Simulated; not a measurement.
# CsHS: a trial structure relaxed, part 3 of 4

Where does CsHS go from the start given, ZrSiTe type (P4/nmm, No. 129)?

DFT PBEsol, scalar-relativistic, plane waves, PAW. The steps go on from the part before.

**4. Coarse relaxation (candidate A)**

input.yaml

```yaml
crystal:
  lattice:
    - [6.2098238572, 0.0, 0.0]
    - [0.0, 6.2098238572, 0.0]
    - [0.0, 0.0, 4.2113966903]
  atoms:
    - { symbol: Cs, position: [0.0, 0.0, 0.5] }
    - { symbol: Cs, position: [0.5, 0.5, 0.5] }
    - { symbol: H, position: [0.5, 0.0, 0.766396663] }
    - { symbol: H, position: [0.0, 0.5, 0.233603337] }
    - { symbol: S, position: [0.5, 0.0, 0.0863388164] }
    - { symbol: S, position: [0.0, 0.5, 0.9136611836] }
basis:
  ecutwfc: 420
kpoints:
  mp_grid: { grid: [4, 4, 4] }
hamiltonian:
  xc: pbesol
scf:
  occupations: { method: gaussian, width: 0.1 }
  lower_state_search: "off"
output:
  forces: true
  stress: true
  eigenvalues: true
relax:
  adjacent_minimum: "off"
  f_tol: 0.04
  max_steps: 70
  cell: { stress_tol: 0.4 }
```

The run is started by

```bash
dft run input.yaml --threads 1 --pin off --max-ram 2560MiB --backend cpu --events-out ev --progress --plain --runs-dir out
```

Standard output:

```text
Warning: RAYON_NUM_THREADS=1 ignored (pool sized by the plan → 1); use --threads N
Engine: dft, aarch64-unknown-linux-gnu
Pseudopotentials: kind: paw
Pseudopotential: Cs, paw, valence charge 9, recommended cutoff 420 eV (normal), Cs.paw
Pseudopotential: H, paw, valence charge 1, recommended cutoff 420 eV (normal), H.paw
Pseudopotential: S, paw, valence charge 6, recommended cutoff 420 eV (normal), S.paw
Functional definition: PBEsol
  exchange = pbesol_x
  correlation = pbesol_c
Crystal: 6 atoms, lattice volume = 162.400 Å³
Basis set: ecut = 420 eV, 3179 PW (Γ), exchange–correlation on 90×90×60 points (8 copies of the dense FFT grid, shifted against one another)
Bands: 22, of which v1, the nominal top of the filled ones, is band 16 counted from 1 (15 counted from 0)
Symmetry: 16 space group operations
Space group: P4/nmm (ITA 129), of the structure as read, at distance tolerance 5.5e-5 Å
k-points: 18 of 64
Non-local potential: Cs, projectors of the file, l = 0: 3, l = 1: 2, l = 2: 2, l = 3: 2
Non-local potential: H, projectors of the file, l = 0: 2, l = 1: 1
Non-local potential: S, projectors of the file, l = 0: 2, l = 1: 2, l = 2: 2
PAW form: soft (Blöchl's): semilocal exchange-correlation on the pseudo side does not see the compensation charge
PAW frozen core: Cs, regenerated for the run's functional, and the local potential with it (the file was generated under x = pbe(κ = 0.804, μ = 0.2195149727645171), c = pbe(β = 0.06672455060314922))
PAW frozen core: S, regenerated for the run's functional, and the local potential with it (the file was generated under x = pbe(κ = 0.804, μ = 0.2195149727645171), c = pbe(β = 0.06672455060314922))
PAW one-centre angular grid: Cs, 194 points (default); XC on 64 Gauss nodes
PAW one-centre angular grid: H, 110 points (default); XC on 64 Gauss nodes
PAW one-centre angular grid: S, 110 points (default); XC on 64 Gauss nodes
Initial density: superposition of atomic densities (neutral atoms: chi_scale 0, normalization atom), corrected by the library's trained network
Initial wavefunctions: pseudopotential atomic-orbital guess
Functional: x = pbesol(κ = 0.804, μ = 0.12345679012345678), c = pbesol(β = 0.046)
SCF iter   1: F=—  HF=-12977.313606 eV  |F-HF|=—  |Δ(HF+E_count)|=         —  Δρ=3.90e-3  dr2=3.94e-2  ethr=1.77e-3  ⟨swp⟩=7.1  Hψ=2310  notcnv=0
preconditioner: auto → Resta (q_TF=auto, 2.081 Å⁻¹)  ε∞=3.1  [insulator: Δε(μ)=2.515 eV  Ē_g=10.641 eV  σ=0.100 eV  W_gap=1.00  n_scr=30 (ndim 8)  ℏωp=15.4 eV  f_vac=0.000  D(μ)=0.00/eV (n_scr^D=0)  ε∞_Penn≈3.1]
SCF iter   2: F=—  HF=-12977.303749 eV  |F-HF|=—  |Δ(HF+E_count)|=   9.86e-3  Δρ=1.63e-3  dr2=6.34e-3  ethr=1.23e-4  ⟨swp⟩=2.2  Hψ=765  notcnv=0
SCF iter   3: F=—  HF=-12977.302821 eV  |F-HF|=—  |Δ(HF+E_count)|=   9.27e-4  Δρ=3.56e-4  dr2=2.51e-4  ethr=1.98e-5  ⟨swp⟩=2.0  Hψ=474  notcnv=0
SCF iter   4: F=—  HF=-12977.302929 eV  |F-HF|=—  |Δ(HF+E_count)|=   1.07e-4  Δρ=6.94e-5  dr2=1.05e-5  ethr=7.85e-7  ⟨swp⟩=2.7  Hψ=663  notcnv=0
SCF iter   5: F=—  HF=-12977.302937 eV  |F-HF|=—  |Δ(HF+E_count)|=   8.41e-6  Δρ=3.07e-5  dr2=2.14e-6  ethr=3.28e-8  ⟨swp⟩=2.0  Hψ=618  notcnv=0
SCF iter   6: F=-12977.302937 eV  HF=-12977.302937 eV  |F-HF|=6.76e-8  |Δ(HF+E_count)|=   3.59e-7  Δρ=5.82e-6  dr2=6.49e-8  ethr=3.13e-10  ⟨swp⟩=8.7  Hψ=2233  notcnv=0
SCF 1 converged in 6 iterations: F = -12977.302937 eV  dr2 = 6.49e-8
relax step   1: F+E_penalty+E_count = -12977.30293680 eV  Δ(F+E_penalty+E_count) = +0.000e0 eV  max|allowed force component| = 2.669e-1 eV/Å  Δτ_max = 0.0000 Å  P = -0.254 GPa  Ω = 162.400 Å³  (6 SCF iters, dr2 threshold 1.00e-7 eV, accepted)
Crystal: 6 atoms, lattice volume = 158.469 Å³
Basis set: ecut = 420 eV, 3097 PW (Γ), exchange–correlation on 90×90×60 points (8 copies of the dense FFT grid, shifted against one another)
Initial density: handed on by an earlier stage of this run
Initial wavefunctions: those handed on with the density
iter 1 solved again at ethr=1.41e-5 eV; its pass at ethr=3.10e-3 eV (dr2=4.50e-3 eV) is discarded
SCF iter   1: F=—  HF=-12977.371292 eV  |F-HF|=—  |Δ(HF+E_count)|=         —  Δρ=2.57e-3  dr2=5.47e-3  ethr=1.41e-5  ⟨swp⟩=2.2  Hψ=2769  notcnv=0
preconditioner: auto → Resta (q_TF=auto, 2.090 Å⁻¹)  ε∞=3.1  [insulator: Δε(μ)=2.746 eV  Ē_g=10.720 eV  σ=0.100 eV  W_gap=1.00  n_scr=22 (ndim 8)  ℏωp=15.6 eV  f_vac=0.000  D(μ)=0.00/eV (n_scr^D=0)  ε∞_Penn≈3.1]
SCF iter   2: F=—  HF=-12977.371310 eV  |F-HF|=—  |Δ(HF+E_count)|=   1.80e-5  Δρ=1.31e-3  dr2=1.55e-3  ethr=1.41e-5  ⟨swp⟩=1.2  Hψ=436  notcnv=0
SCF iter   3: F=—  HF=-12977.371506 eV  |F-HF|=—  |Δ(HF+E_count)|=   1.97e-4  Δρ=1.80e-4  dr2=5.49e-5  ethr=4.83e-6  ⟨swp⟩=2.3  Hψ=692  notcnv=0
SCF iter   4: F=—  HF=-12977.371543 eV  |F-HF|=—  |Δ(HF+E_count)|=   3.62e-5  Δρ=4.90e-5  dr2=4.50e-6  ethr=1.71e-7  ⟨swp⟩=2.1  Hψ=543  notcnv=0
SCF iter   5: F=-12977.371547 eV  HF=-12977.371546 eV  |F-HF|=2.11e-7  |Δ(HF+E_count)|=   3.84e-6  Δρ=1.03e-5  dr2=1.74e-7  ethr=1.87e-9  ⟨swp⟩=7.1  Hψ=1925  notcnv=0
SCF 2 converged in 5 iterations: F = -12977.371547 eV  dr2 = 1.74e-7
relax step   2: F+E_penalty+E_count = -12977.37154669 eV  Δ(F+E_penalty+E_count) = -6.861e-2 eV  max|allowed force component| = 2.288e-1 eV/Å  Δτ_max = 0.0464 Å  P = -0.038 GPa  Ω = 158.469 Å³  energy of the carried Pulay correction = +6.178e-4 eV  (5 SCF iters, dr2 threshold 6.00e-7 eV, accepted)
Crystal: 6 atoms, lattice volume = 154.602 Å³
Basis set: ecut = 420 eV, 3057 PW (Γ), exchange–correlation on 90×90×60 points (8 copies of the dense FFT grid, shifted against one another)
iter 1 solved again at ethr=1.33e-4 eV; its pass at ethr=3.10e-3 eV (dr2=4.26e-2 eV) is discarded
SCF iter   1: F=—  HF=-12977.402543 eV  |F-HF|=—  |Δ(HF+E_count)|=         —  Δρ=8.03e-3  dr2=4.76e-2  ethr=1.33e-4  ⟨swp⟩=2.0  Hψ=2663  notcnv=0
preconditioner: auto → Resta (q_TF=auto, 2.098 Å⁻¹)  ε∞=3.1  [insulator: Δε(μ)=2.782 eV  Ē_g=10.780 eV  σ=0.100 eV  W_gap=1.00  n_scr=22 (ndim 8)  ℏωp=15.8 eV  f_vac=0.000  D(μ)=0.00/eV (n_scr^D=0)  ε∞_Penn≈3.1]
SCF iter   2: F=—  HF=-12977.394805 eV  |F-HF|=—  |Δ(HF+E_count)|=   7.74e-3  Δρ=3.76e-3  dr2=1.02e-2  ethr=1.33e-4  ⟨swp⟩=1.6  Hψ=418  notcnv=0
SCF iter   3: F=—  HF=-12977.393415 eV  |F-HF|=—  |Δ(HF+E_count)|=   1.39e-3  Δρ=4.38e-4  dr2=2.55e-4  ethr=3.20e-5  ⟨swp⟩=2.0  Hψ=516  notcnv=0
SCF iter   4: F=—  HF=-12977.393465 eV  |F-HF|=—  |Δ(HF+E_count)|=   5.01e-5  Δρ=1.18e-4  dr2=2.50e-5  ethr=7.97e-7  ⟨swp⟩=2.5  Hψ=640  notcnv=0
SCF iter   5: F=—  HF=-12977.393477 eV  |F-HF|=—  |Δ(HF+E_count)|=   1.20e-5  Δρ=1.67e-5  dr2=7.19e-7  ethr=7.83e-8  ⟨swp⟩=2.9  Hψ=676  notcnv=0
SCF iter   6: F=-12977.393477 eV  HF=-12977.393477 eV  |F-HF|=5.00e-8  |Δ(HF+E_count)|=   3.78e-7  Δρ=4.72e-6  dr2=4.75e-8  ethr=1.87e-9  ⟨swp⟩=6.4  Hψ=1898  notcnv=0
SCF 3 converged in 6 iterations: F = -12977.393477 eV  dr2 = 4.75e-8
relax step   3: F+E_penalty+E_count = -12977.39347719 eV  Δ(F+E_penalty+E_count) = -2.193e-2 eV  max|allowed force component| = 2.105e-1 eV/Å  Δτ_max = 0.1232 Å  P = +0.117 GPa  Ω = 154.602 Å³  energy of the carried Pulay correction = +1.241e-3 eV  (6 SCF iters, dr2 threshold 6.00e-7 eV, accepted)
Crystal: 6 atoms, lattice volume = 154.055 Å³
Basis set: ecut = 420 eV, 3025 PW (Γ), exchange–correlation on 90×90×60 points (8 copies of the dense FFT grid, shifted against one another)
iter 1 solved again at ethr=1.49e-4 eV; its pass at ethr=3.10e-3 eV (dr2=4.75e-2 eV) is discarded
SCF iter   1: F=—  HF=-12977.417864 eV  |F-HF|=—  |Δ(HF+E_count)|=         —  Δρ=8.22e-3  dr2=4.99e-2  ethr=1.49e-4  ⟨swp⟩=1.0  Hψ=2374  notcnv=0
preconditioner: auto → Resta (q_TF=auto, 2.100 Å⁻¹)  ε∞=3.2  [insulator: Δε(μ)=2.655 eV  Ē_g=10.769 eV  σ=0.100 eV  W_gap=1.00  n_scr=22 (ndim 8)  ℏωp=15.8 eV  f_vac=0.000  D(μ)=0.00/eV (n_scr^D=0)  ε∞_Penn≈3.2]
SCF iter   2: F=—  HF=-12977.408191 eV  |F-HF|=—  |Δ(HF+E_count)|=   9.67e-3  Δρ=3.84e-3  dr2=1.02e-2  ethr=1.49e-4  ⟨swp⟩=1.7  Hψ=420  notcnv=0
SCF iter   3: F=—  HF=-12977.406313 eV  |F-HF|=—  |Δ(HF+E_count)|=   1.88e-3  Δρ=5.01e-4  dr2=3.06e-4  ethr=3.19e-5  ⟨swp⟩=1.8  Hψ=480  notcnv=0
SCF iter   4: F=—  HF=-12977.406343 eV  |F-HF|=—  |Δ(HF+E_count)|=   3.01e-5  Δρ=1.28e-4  dr2=2.62e-5  ethr=9.56e-7  ⟨swp⟩=2.1  Hψ=652  notcnv=0
SCF iter   5: F=—  HF=-12977.406356 eV  |F-HF|=—  |Δ(HF+E_count)|=   1.31e-5  Δρ=1.84e-5  dr2=7.25e-7  ethr=8.20e-8  ⟨swp⟩=2.7  Hψ=650  notcnv=0
SCF iter   6: F=-12977.406356 eV  HF=-12977.406356 eV  |F-HF|=3.28e-8  |Δ(HF+E_count)|=   2.31e-7  Δρ=5.64e-6  dr2=6.68e-8  ethr=1.87e-9  ⟨swp⟩=6.1  Hψ=1880  notcnv=0
SCF 4 converged in 6 iterations: F = -12977.406356 eV  dr2 = 6.68e-8
relax step   4: F+E_penalty+E_count = -12977.40635620 eV  Δ(F+E_penalty+E_count) = -1.288e-2 eV  max|allowed force component| = 1.121e-1 eV/Å  Δτ_max = 0.0995 Å  P = -0.235 GPa  Ω = 154.055 Å³  energy of the carried Pulay correction = +1.330e-3 eV  (6 SCF iters, dr2 threshold 6.00e-7 eV, accepted)
Crystal: 6 atoms, lattice volume = 151.153 Å³
Basis set: ecut = 420 eV, 2985 PW (Γ), exchange–correlation on 90×90×60 points (8 copies of the dense FFT grid, shifted against one another)
iter 1 solved again at ethr=2.16e-4 eV; its pass at ethr=3.10e-3 eV (dr2=6.91e-2 eV) is discarded
SCF iter   1: F=—  HF=-12977.430149 eV  |F-HF|=—  |Δ(HF+E_count)|=         —  Δρ=1.02e-2  dr2=7.48e-2  ethr=2.16e-4  ⟨swp⟩=2.0  Hψ=2438  notcnv=0
preconditioner: auto → Resta (q_TF=auto, 2.106 Å⁻¹)  ε∞=3.2  [insulator: Δε(μ)=2.613 eV  Ē_g=10.809 eV  σ=0.100 eV  W_gap=1.00  n_scr=22 (ndim 8)  ℏωp=16.0 eV  f_vac=0.000  D(μ)=0.00/eV (n_scr^D=0)  ε∞_Penn≈3.2]
SCF iter   2: F=—  HF=-12977.415820 eV  |F-HF|=—  |Δ(HF+E_count)|=   1.43e-2  Δρ=4.71e-3  dr2=1.51e-2  ethr=2.16e-4  ⟨swp⟩=1.8  Hψ=423  notcnv=0
SCF iter   3: F=—  HF=-12977.413239 eV  |F-HF|=—  |Δ(HF+E_count)|=   2.58e-3  Δρ=5.93e-4  dr2=4.05e-4  ethr=4.71e-5  ⟨swp⟩=1.7  Hψ=431  notcnv=0
SCF iter   4: F=—  HF=-12977.413326 eV  |F-HF|=—  |Δ(HF+E_count)|=   8.72e-5  Δρ=1.49e-4  dr2=3.69e-5  ethr=1.27e-6  ⟨swp⟩=2.0  Hψ=552  notcnv=0
SCF iter   5: F=—  HF=-12977.413345 eV  |F-HF|=—  |Δ(HF+E_count)|=   1.91e-5  Δρ=2.03e-5  dr2=7.77e-7  ethr=1.15e-7  ⟨swp⟩=2.7  Hψ=675  notcnv=0
SCF iter   6: F=-12977.413346 eV  HF=-12977.413346 eV  |F-HF|=3.82e-8  |Δ(HF+E_count)|=   5.68e-7  Δρ=4.86e-6  dr2=4.58e-8  ethr=1.87e-9  ⟨swp⟩=6.2  Hψ=1910  notcnv=0
SCF 5 converged in 6 iterations: F = -12977.413346 eV  dr2 = 4.58e-8
relax step   5: F+E_penalty+E_count = -12977.41334578 eV  Δ(F+E_penalty+E_count) = -6.990e-3 eV  max|allowed force component| = 7.922e-2 eV/Å  Δτ_max = 0.1226 Å  P = -0.061 GPa  Ω = 151.153 Å³  energy of the carried Pulay correction = +1.809e-3 eV  (6 SCF iters, dr2 threshold 6.00e-7 eV, accepted)
Crystal: 6 atoms, lattice volume = 151.225 Å³
iter 1 solved again at ethr=3.23e-6 eV; its pass at ethr=3.10e-3 eV (dr2=1.03e-3 eV) is discarded
SCF iter   1: F=—  HF=-12977.413921 eV  |F-HF|=—  |Δ(HF+E_count)|=         —  Δρ=1.10e-3  dr2=9.22e-4  ethr=3.23e-6  ⟨swp⟩=2.4  Hψ=2272  notcnv=0
preconditioner: auto → Resta (q_TF=auto, 2.106 Å⁻¹)  ε∞=3.2  [insulator: Δε(μ)=2.663 eV  Ē_g=10.829 eV  σ=0.100 eV  W_gap=1.00  n_scr=22 (ndim 8)  ℏωp=16.0 eV  f_vac=0.000  D(μ)=0.00/eV (n_scr^D=0)  ε∞_Penn≈3.2]
SCF iter   2: F=—  HF=-12977.413739 eV  |F-HF|=—  |Δ(HF+E_count)|=   1.82e-4  Δρ=5.16e-4  dr2=1.84e-4  ethr=2.88e-6  ⟨swp⟩=1.8  Hψ=423  notcnv=0
SCF iter   3: F=—  HF=-12977.413713 eV  |F-HF|=—  |Δ(HF+E_count)|=   2.60e-5  Δρ=7.23e-5  dr2=7.00e-6  ethr=5.76e-7  ⟨swp⟩=2.2  Hψ=613  notcnv=0
SCF iter   4: F=—  HF=-12977.413713 eV  |F-HF|=—  |Δ(HF+E_count)|=   2.51e-7  Δρ=1.79e-5  dr2=4.75e-7  ethr=2.19e-8  ⟨swp⟩=2.1  Hψ=550  notcnv=0
SCF iter   5: F=-12977.413713 eV  HF=-12977.413713 eV  |F-HF|=4.21e-9  |Δ(HF+E_count)|=   2.66e-7  Δρ=3.04e-6  dr2=1.17e-8  ethr=1.23e-9  ⟨swp⟩=5.4  Hψ=1805  notcnv=0
SCF 6 converged in 5 iterations: F = -12977.413713 eV  dr2 = 1.17e-8
relax step   6: F+E_penalty+E_count = -12977.41371333 eV  Δ(F+E_penalty+E_count) = -3.676e-4 eV  max|allowed force component| = 5.039e-3 eV/Å  Δτ_max = 0.0155 Å  P = -0.016 GPa  Ω = 151.225 Å³  energy of the carried Pulay correction = +1.797e-3 eV  (5 SCF iters, dr2 threshold 3.92e-7 eV, accepted)
Basis set: ecut = 420 eV, 2985 PW (Γ), exchange–correlation on 90×90×54 points (8 copies of the dense FFT grid, shifted against one another)
Initial wavefunctions: pseudopotential atomic-orbital guess (no wavefunctions were taken with the density)
iter 1 solved again at ethr=1.35e-7 eV; its pass at ethr=3.10e-3 eV (dr2=4.32e-5 eV) is discarded
SCF iter   1: F=—  HF=-12977.412776 eV  |F-HF|=—  |Δ(HF+E_count)|=         —  Δρ=9.49e-5  dr2=1.14e-6  ethr=1.35e-7  ⟨swp⟩=3.2  Hψ=3563  notcnv=0
preconditioner: auto → Resta (q_TF=auto, 2.106 Å⁻¹)  ε∞=3.2  [insulator: Δε(μ)=2.667 eV  Ē_g=10.831 eV  σ=0.100 eV  W_gap=1.00  n_scr=22 (ndim 8)  ℏωp=16.0 eV  f_vac=0.000  D(μ)=0.00/eV (n_scr^D=0)  ε∞_Penn≈3.2]
SCF iter   2: F=—  HF=-12977.412773 eV  |F-HF|=—  |Δ(HF+E_count)|=   3.47e-6  Δρ=4.92e-5  dr2=3.06e-7  ethr=3.57e-9  ⟨swp⟩=2.4  Hψ=594  notcnv=0
SCF iter   3: F=-12977.412779 eV  HF=-12977.412779 eV  |F-HF|=1.78e-10  |Δ(HF+E_count)|=   5.94e-6  Δρ=1.09e-6  dr2=1.73e-9  ethr=1.20e-11  ⟨swp⟩=6.1  Hψ=2063  notcnv=0
SCF 7 converged in 3 iterations: F = -12977.412779 eV  dr2 = 1.73e-9
relax step   7: F+E_penalty+E_count = -12977.41277871 eV  Δ(F+E_penalty+E_count) = +9.346e-4 eV  max|allowed force component| = 4.422e-3 eV/Å  Δτ_max = 0.0000 Å  P = -0.019 GPa  Ω = 151.225 Å³  stress off target by 4.70e-2 GPa  SCF on the basis re-selected at this cell (its energy is not comparable with the rows above)  (3 SCF iters)
basis re-selected at this cell: Δ(F+E_penalty+E_count) = +9.346e-4 eV, ΔP = -0.004 GPa vs the last step (what re-selecting the basis moved, of the pressure what is left beyond the Pulay correction that the steps carried, after the strain that the cell walked since its last selection, with what the two solves' SCF thresholds leave and, on support functions, any second-order correction that the steps lacked; it is no measure of the basis error at this ecutwfc). The dense FFT grid was sized anew with the basis: this SCF ran on 45×45×27 points, the steps before it on 45×45×30, so part of this shift can come from that change (see relax.cell in the input reference). This SCF's stress stands 4.70e-2 GPa from its target on what of the cell is left free (relax.cell.stress_tol is 4.00e-1 GPa) and its largest allowed force component is 4.42e-3 eV/Å (relax.f_tol is 4.00e-2 eV/Å): within both
SCF converged after 3 iterations
Free energy (F): -12977.412779 eV
Harris-Foulkes:  -12977.412779 eV  (|F-HF|=1.78e-10)
Internal energy: -12977.412779 eV  (E = F + TS)
E sigma→0 (E₀):  -12977.412779 eV
Fermi energy:    5.210610 eV
--- Per-component energies (eV) ---
  E_band       = -113.270568
  E_kinetic    = 525.976139
  E_local      = -708.034572  (includes V_loc(G=0)·N_el)
  E_nonlocal   = 122.582056
  E_hartree    = 226.252399
  E_xc         = -556.551023
  E_vxc        = -451.667684  (∫ρ·V_xc dr)
  E_paw        = -11136.354975  (= ΣΔE_a)
  E_vpaw       = -54.628718  (= ΣTr[D̂ρ^β])
  E_aug_tail   = -0.002293  (compensation charges beyond the density's cutoff)
  E_ewald      = -1451.692728
  E_core_change = 0.412219  (= ΣΔE_core)
  E_smearing   = -0.000000  (= −TS)
  E_closure    = 0.000000  (closes the sum)
  Σ components = -12977.412779   (vs F -12977.412779, Δ=0.00e0)
--- Forces (eV/Å), atoms counted from 1 ---
  atom   1  Cs     0.00000000     0.00000000     0.00000000
  atom   2  Cs    -0.00000000     0.00000000     0.00000000
  atom   3  H     -0.00000000     0.00000000     0.00442226
  atom   4  H      0.00000000     0.00000000    -0.00442226
  atom   5  S     -0.00000000     0.00000000    -0.00319865
  atom   6  S      0.00000000     0.00000000     0.00319865
  max |Σ_I F_I| component: 0.00e0 eV/Å
--- Stress (GPa, compression-positive) ---
       -0.005529       0.000000       0.000000
        0.000000      -0.005529       0.000000
        0.000000       0.000000      -0.047013
  P = ⅓ Tr σ = -0.0194 GPa (-0.194 kbar)
--- Band table (eV; the first three rows and the last of 18) ---
  k-point 0: bands = ["-16.7509", "-16.6756", "-7.8708", "-7.8147", "-3.9228", "-3.9228", "-3.4144", "-3.4144", "-2.9287", "-2.8028", "1.0631", "1.1545", "3.3589", "3.3589", "3.7587", "3.7587", "6.5429", "7.0040", "7.5572", "7.6569", "8.2392", "10.8603"]
  k-point 1: bands = ["-16.6777", "-16.6076", "-7.7026", "-7.5822", "-3.7712", "-3.7712", "-3.5560", "-3.5021", "-3.3081", "-3.3081", "-0.3010", "-0.2469", "3.0561", "3.0561", "3.7145", "3.7145", "8.0833", "8.6590", "8.8557", "9.6153", "10.3175", "10.5496"]
  k-point 2: bands = ["-16.6019", "-16.5375", "-7.5305", "-7.3091", "-4.0980", "-4.0157", "-3.6055", "-3.6055", "-3.1957", "-3.1957", "-1.3614", "-1.3220", "2.7159", "2.7159", "3.6427", "3.6427", "9.0624", "10.1912", "10.7946", "10.9751", "10.9751", "11.0306"]
  k-point 17: bands = ["-16.5681", "-16.5681", "-7.3801", "-7.3801", "-4.2298", "-4.2298", "-3.9599", "-3.9599", "-3.1356", "-3.1356", "-0.6889", "-0.6889", "3.4372", "3.4372", "3.8757", "3.8757", "7.9031", "7.9031", "8.2231", "8.2231", "9.4712", "9.4712"]
--- Relaxed structure (6 steps of the walk, 6 accepted, 1 SCFs on fresh bases) ---
  F+E_penalty+E_count = -12977.41277871 eV   max|allowed force component| = 4.422e-3 eV/Å   (the final SCF, on the basis selected at the relaxed cell)
  cell:  # Å, volume = 151.2252 Å³
    - [6.267329160968416, -4.110166996892339e-34, 0.0]
    - [-4.110166996892339e-34, 6.267329160968416, 0.0]
    - [0.0, 0.0, 3.8499866569873853]
  atoms:
    - { symbol: Cs, position: [-4.7005964083465496e-35, -1.0701529623813022e-36, 0.5] }
    - { symbol: Cs, position: [0.49999999999999994, 0.49999999999999994, 0.5] }
    - { symbol: H, position: [0.49999999999999994, -1.0095782663974144e-37, 0.6712681686818055] }
    - { symbol: H, position: [-2.1806890554185022e-35, 0.49999999999999994, 0.3287318313181947] }
    - { symbol: S, position: [0.49999999999999994, 8.682373091018191e-37, 0.02476723969581045] }
    - { symbol: S, position: [7.511262301997065e-35, 0.49999999999999994, 0.9752327603041896] }
```

Wall time 35 s (1 thread of Arm Neoverse V1, shared host); peak memory 0.41 GiB.

Relaxation path:

```csv
step,E - E(step 1) (eV/cell),largest force component (eV/Å),pressure (GPa),volume (Å³)
1,0.0000,0.2669,-0.25,162.40
2,-0.0686,0.2288,-0.04,158.47
3,-0.0905,0.2105,0.12,154.60
4,-0.1034,0.1121,-0.24,154.06
5,-0.1104,0.0792,-0.06,151.15
6,-0.1108,0.0050,-0.02,151.23
7,-0.1098,0.0044,-0.02,151.23
```

Step 1 is the start. Step 7 repeats the geometry before it on a plane-wave basis chosen anew for that cell, so its energy need not be comparable with the rows above.

|  | before | after | change |
| --- | --- | --- | --- |
| a (Å) | 6.210 | 6.267 | +0.9 % |
| b (Å) | 6.210 | 6.267 | +0.9 % |
| c (Å) | 4.211 | 3.850 | -8.6 % |
| volume (Å³/atom) | 27.07 | 25.20 | -6.9 % |
| shortest distance (Å) | 1.347 | 1.361 | +1.0 % |
| space group (0.01 Å) | P4/nmm | P4/nmm | same |

The run keeps the 16 symmetry operations of the start, so it could not have lowered the symmetry.

[end of part 3 of 4]
